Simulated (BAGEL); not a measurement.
# HF/cc-pVDZ (density fitting with qzvpp-jkfit) run of C2H4N2Si (SMILES C=N[SiH2]C#N)

What is the vertical singlet–triplet gap of C2H4N2Si at HF/cc-pVDZ (density fitting with qzvpp-jkfit)? 

Program for the calculation: BAGEL 1.2.2.

1 further run of the same task is left out (set aside as unsound or not needed).

### Step 1. The system as given

C2H4N2Si: 9 atoms, total charge 0, spin state singlet. SMILES: `C=N[SiH2]C#N`. The shape is that of a GFN2-xTB optimisation. This is one conformer, not always the lowest.

Bond lengths: C1–N2 1.246 Å, N2–Si3 1.717 Å, Si3–C4 1.869 Å, C4–N5 1.145 Å, C1–H6 1.094 Å, C1–H7 1.087 Å, Si3–H8 1.468 Å, Si3–H9 1.459 Å. Some angles: C1–N2–Si3 136.9°, N2–Si3–C4 101.4°, Si3–C4–N5 178.3°, N2–C1–H6 125.0°, N2–C1–H7 119.2°, N2–Si3–H8 120.7°, N2–Si3–H9 104.1°, C4–Si3–H8 106.2°, C4–Si3–H9 109.7°, H6–C1–H7 115.8°.

### Step 2. The energy at HF/cc-pVDZ (density fitting with qzvpp-jkfit)

The input, input.json:

```json
{ "bagel" : [

{
  "title" : "molecule",
  "basis" : "cc-pvdz.json",
  "df_basis" : "qzvpp-jkfit",
  "angstrom" : true,
  "geometry" : [
    { "atom" : "C", "xyz" : [       1.347660,       0.824080,       0.994470 ] },
    { "atom" : "N", "xyz" : [       0.669680,       0.554920,      -0.015800 ] },
    { "atom" : "Si", "xyz" : [      -0.938530,       0.053400,      -0.349030 ] },
    { "atom" : "C", "xyz" : [      -0.643660,      -1.575130,      -1.217140 ] },
    { "atom" : "N", "xyz" : [      -0.496650,      -2.579230,      -1.746650 ] },
    { "atom" : "H", "xyz" : [       0.982050,       0.783810,       2.024350 ] },
    { "atom" : "H", "xyz" : [       2.384800,       1.127050,       0.872380 ] },
    { "atom" : "H", "xyz" : [      -1.877610,      -0.228690,       0.743450 ] },
    { "atom" : "H", "xyz" : [      -1.427720,       1.039790,      -1.306010 ] }
  ]
},

{ "title" : "hf" },

{ "title" : "print", "file" : "orbitals.molden", "orbitals" : true }

]}
```

The basis set cc-pVDZ is read from a file made from the Basis Set Exchange's data (not shown).

Started as:

```bash
$ BAGEL_NUM_THREADS=1 BAGEL input.json > input.out
```

Log:

```text
* using 1 threads per process

  ===============================================================
  ===============================================================

  *** Geometry ***

  { "atom" : "C", "xyz" : [      2.546708,      1.557286,      1.879276 ] },
  { "atom" : "N", "xyz" : [      1.265512,      1.048647,     -0.029858 ] },
  { "atom" : "Si", "xyz" : [     -1.773565,      0.100911,     -0.659571 ] },
  { "atom" : "C", "xyz" : [     -1.216341,     -2.976564,     -2.300061 ] },
  { "atom" : "N", "xyz" : [     -0.938532,     -4.874038,     -3.300690 ] },
  { "atom" : "H", "xyz" : [      1.855806,      1.481186,      3.825467 ] },
  { "atom" : "H", "xyz" : [      4.506619,      2.129816,      1.648559 ] },
  { "atom" : "H", "xyz" : [     -3.548169,     -0.432161,      1.404917 ] },
  { "atom" : "H", "xyz" : [     -2.698000,      1.964918,     -2.468001 ] },

  Number of auxiliary basis functions:      504

  Since a DF basis is specified, we compute 2- and 3-index integrals:
    o Being stored without compression. Storage requirement is 0.036 GB

  Number of basis functions:       94
  Number of electrons      :       44

    * METHOD: MOLECULE                             0.16

  *** RHF ***

  === Nuclear Repulsion ===
   185.8532080438

      * DIIS with orbital gradients will be used.

  === RHF iteration (cc-pvdz.json) ===
      0       -475.65684677          0.01574983           0.04
      1       -475.79244137          0.01247051           0.04
      2       -475.89276789          0.00174287           0.04
      3       -475.89544662          0.00087713           0.04
      4       -475.89599841          0.00021552           0.04
      5       -475.89604563          0.00008318           0.04
      6       -475.89605691          0.00003905           0.04
      7       -475.89605984          0.00000824           0.04
      8       -475.89605995          0.00000324           0.04
      9       -475.89605997          0.00000136           0.04
     10       -475.89605997          0.00000078           0.04
     11       -475.89605997          0.00000044           0.04
     12       -475.89605997          0.00000018           0.04
     13       -475.89605997          0.00000008           0.04
     14       -475.89605997          0.00000003           0.04
     15       -475.89605997          0.00000001           0.04
    * SCF iteration converged.

    * Permanent dipole moment:
           (    0.006998,    -1.394704,    -1.403119) a.u.

    * METHOD: HF                                   0.74

    * METHOD: PRINT                                0.01

  ===============================================================
```

It took 1.1 s on 1 thread of AMD EPYC 9R45 (Zen 5), shared host; peak memory 0.14 GiB.

### Step 3. The triplet, same level

The input, calc.json:

```json
{ "bagel": [

{
  "title": "molecule",
  "basis": "cc-pvdz.json",
  "df_basis": "qzvpp-jkfit",
  "angstrom": true,
  "geometry": [
    { "atom": "C", "xyz": [       1.347660,       0.824080,       0.994470 ] },
    { "atom": "N", "xyz": [       0.669680,       0.554920,      -0.015800 ] },
    { "atom": "Si", "xyz": [      -0.938530,       0.053400,      -0.349030 ] },
    { "atom": "C", "xyz": [      -0.643660,      -1.575130,      -1.217140 ] },
    { "atom": "N", "xyz": [      -0.496650,      -2.579230,      -1.746650 ] },
    { "atom": "H", "xyz": [       0.982050,       0.783810,       2.024350 ] },
    { "atom": "H", "xyz": [       2.384800,       1.127050,       0.872380 ] },
    { "atom": "H", "xyz": [      -1.877610,      -0.228690,       0.743450 ] },
    { "atom": "H", "xyz": [      -1.427720,       1.039790,      -1.306010 ] }
  ]
},

{ "title": "uhf", "nopen": 2 },

{ "title": "print", "file": "orbitals.molden", "orbitals": true }

]}
```

The basis set cc-pVDZ is read from a file made from the Basis Set Exchange's data (not shown).

Started as:

```bash
$ BAGEL_NUM_THREADS=1 BAGEL calc.json > calc.out
```

Log:

```text
* using 1 threads per process

  ===============================================================
  ===============================================================

  *** Geometry ***

  { "atom" : "C", "xyz" : [      2.546708,      1.557286,      1.879276 ] },
  { "atom" : "N", "xyz" : [      1.265512,      1.048647,     -0.029858 ] },
  { "atom" : "Si", "xyz" : [     -1.773565,      0.100911,     -0.659571 ] },
  { "atom" : "C", "xyz" : [     -1.216341,     -2.976564,     -2.300061 ] },
  { "atom" : "N", "xyz" : [     -0.938532,     -4.874038,     -3.300690 ] },
  { "atom" : "H", "xyz" : [      1.855806,      1.481186,      3.825467 ] },
  { "atom" : "H", "xyz" : [      4.506619,      2.129816,      1.648559 ] },
  { "atom" : "H", "xyz" : [     -3.548169,     -0.432161,      1.404917 ] },
  { "atom" : "H", "xyz" : [     -2.698000,      1.964918,     -2.468001 ] },

  Number of auxiliary basis functions:      504

  Since a DF basis is specified, we compute 2- and 3-index integrals:
    o Being stored without compression. Storage requirement is 0.036 GB

  Number of basis functions:       94
  Number of electrons      :       44

    * METHOD: MOLECULE                             0.16

  *** Open-shell HF ***

  === Nuclear Repulsion ===
   185.8532080438

      * DIIS with orbital gradients will be used.

  === UHF iteration (cc-pvdz.json) ===
      0       -475.51509482          0.03015589           0.09
      1       -475.68111042          0.02301992           0.09
      2       -475.72471873          0.01795782           0.08
      3       -475.78263970          0.00293754           0.09
      4       -475.78635019          0.00154993           0.09
      5       -475.78821268          0.00063712           0.08
      6       -475.78862621          0.00022358           0.09
      7       -475.78869945          0.00010352           0.08
      8       -475.78871675          0.00005221           0.08
      9       -475.78872243          0.00003240           0.08
     10       -475.78872355          0.00001524           0.08
     11       -475.78872399          0.00000694           0.08
     12       -475.78872407          0.00000409           0.08
     13       -475.78872415          0.00000306           0.08
     14       -475.78872421          0.00000265           0.08
     15       -475.78872431          0.00000204           0.08
     16       -475.78872441          0.00000140           0.08
     17       -475.78872446          0.00000083           0.08
     18       -475.78872448          0.00000048           0.08
     19       -475.78872450          0.00000031           0.08
     20       -475.78872452          0.00000015           0.08
     21       -475.78872452          0.00000010           0.08
     22       -475.78872453          0.00000008           0.08
     23       -475.78872454          0.00000007           0.08
     24       -475.78872454          0.00000006           0.08
     25       -475.78872455          0.00000006           0.08
     26       -475.78872455          0.00000005           0.08
     27       -475.78872457          0.00000004           0.08
     28       -475.78872457          0.00000002           0.08
     29       -475.78872457          0.00000002           0.08
     30       -475.78872458          0.00000001           0.08
     31       -475.78872458          0.00000001           0.08
    * SCF iteration converged.

    * S^2 (UHF) is 2.0170

    * Permanent dipole moment:
           (    0.422374,    -1.222012,    -0.865234) a.u.

    * METHOD: UHF                                  2.76

    * METHOD: PRINT                                0.01

  ===============================================================
```

It took 3.3 s on 1 thread of AMD EPYC 9R45 (Zen 5), shared host; peak memory 0.14 GiB.

### Step 4. Summary of results

Level: HF/cc-pVDZ (density fitting with qzvpp-jkfit).

| quantity | value |
| --- | --- |
| singlet: total energy | -475.89606 Eh |
| singlet: dipole moment | 5.03 D |
| singlet: HOMO energy | -10.96 eV |
| singlet: LUMO energy | 2.93 eV |
| singlet: HOMO–LUMO gap | 13.89 eV |
| triplet: total energy | -475.78872 Eh |
| triplet: dipole moment | 3.95 D |
| triplet: ⟨S²⟩ | 2.017 |
| vertical energy of the triplet above the singlet | 2.921 eV |

What this shows: At this shape the triplet lies 2.92 eV (67 kcal/mol) above the singlet.
